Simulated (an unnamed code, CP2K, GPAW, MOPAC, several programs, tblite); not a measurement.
**What each method gives for MgSnP2 (ordering on zincblende)**

An ordered 4-atom cell of MgSnP2 on the zincblende lattice (R3m), relaxed with r2SCAN in the unnamed code, was computed with several methods. The symmetry is R3m (No. 160, trigonal); a = 4.138 Å, c = 20.330 Å in the conventional setting, 25.12 Å³ an atom. Mg has 4 P at 2.47–2.64 Å; Sn has 4 P at 2.43–2.62 Å; P has 1 Sn at 2.43 Å and 3 Mg at 2.47 Å; P has 3 Sn at 2.62 Å and 1 Mg at 2.64 Å. (Calculated; spin-unpolarised; the phase may be known or hypothetical.)

Space group R3m:H (No. 160). a = 4.138 Å, b = 4.138 Å, c = 20.330 Å, α = 90.00°, β = 90.00°, γ = 120.00°

| atom | site | symmetry | x | y | z |
| --- | --- | --- | --- | --- | --- |
| Mg | 3a | 3m | 0.0000 | 0.0000 | 0.0079 |
| Sn | 3a | 3m | 0.3333 | 0.6667 | 0.1584 |
| P | 3a | 3m | 0.3333 | 0.6667 | 0.0391 |
| P | 3a | 3m | 0.6667 | 0.3333 | 0.2112 |

Gaps and times are for a single point on this cell; volume and bulk modulus come from each method's own relaxation or energy curve at fixed shape, which is too stiff where a cell has free coordinates or axes. Times are rough, from shared hosts (Arm Neoverse V1), and each method has its own mesh and cell size. A double dagger marks a value from a curve with shape and coordinates held. PM6 (MOPAC), PM7 (MOPAC), GFN1-xTB (tblite) treat a cluster of cells at its zone centre, which samples few k points: where these miss a band edge, the gap comes out too large for that reason alone. Gaps from k meshes are read at a limited set of points (mesh, symmetry points, PBE's band edges), so each method's own least gap may be somewhat smaller. xTB and the PM methods were fitted mostly to molecules, and can miss a solid's gap by electronvolts. Minimal bases can be far off for gaps. d marks a direct gap, i an indirect one (no mark: not told apart), a dash a value that wasn't computed or didn't pass its checks.

```
                              method              kind      gap (eV)  own volume (Å³/atom)  bulk modulus (GPa)  atoms computed  processor time
light PBE (260 eV and a coarse mesh)  light plane-wave             0                     –                   –               4           2.7 s
                   GFN1-xTB (tblite)     tight binding             0                24.33‡                 60‡             108
                         PM7 (MOPAC)    semi-empirical          6.01                25.11‡                102‡             108
                                 PBE         semilocal  overlap 0.02                 25.70                 55‡               4            17 s
              PBE/single zeta (GPAW)       small basis  overlap 0.03                     –                   –               4
                         PM6 (MOPAC)    semi-empirical          4.02                     –                   –             108
                              r2SCAN         semilocal        0.04 d                 25.12                 62‡               4            46 s
                      PBE/SZV (CP2K)       small basis  overlap 0.02                27.21‡                 45‡               4
                     PBE/DZVP (CP2K)       small basis  overlap 0.02                26.35‡                 51‡               4
```

Volumes against r2SCAN's: PBE +2.3 %.

Runs without a result: GFN2-xTB (tblite) (single point).

With PBE the bands overlap or touch, or nearly. Semilocal functionals can close a real gap, so this doesn't show a metal; small gaps of other methods may in turn close between the points read or with spin-orbit coupling, and the solid may be a semimetal.

Spin-orbit coupling is left out, which matters wherever the heavy atoms make up the band edges.
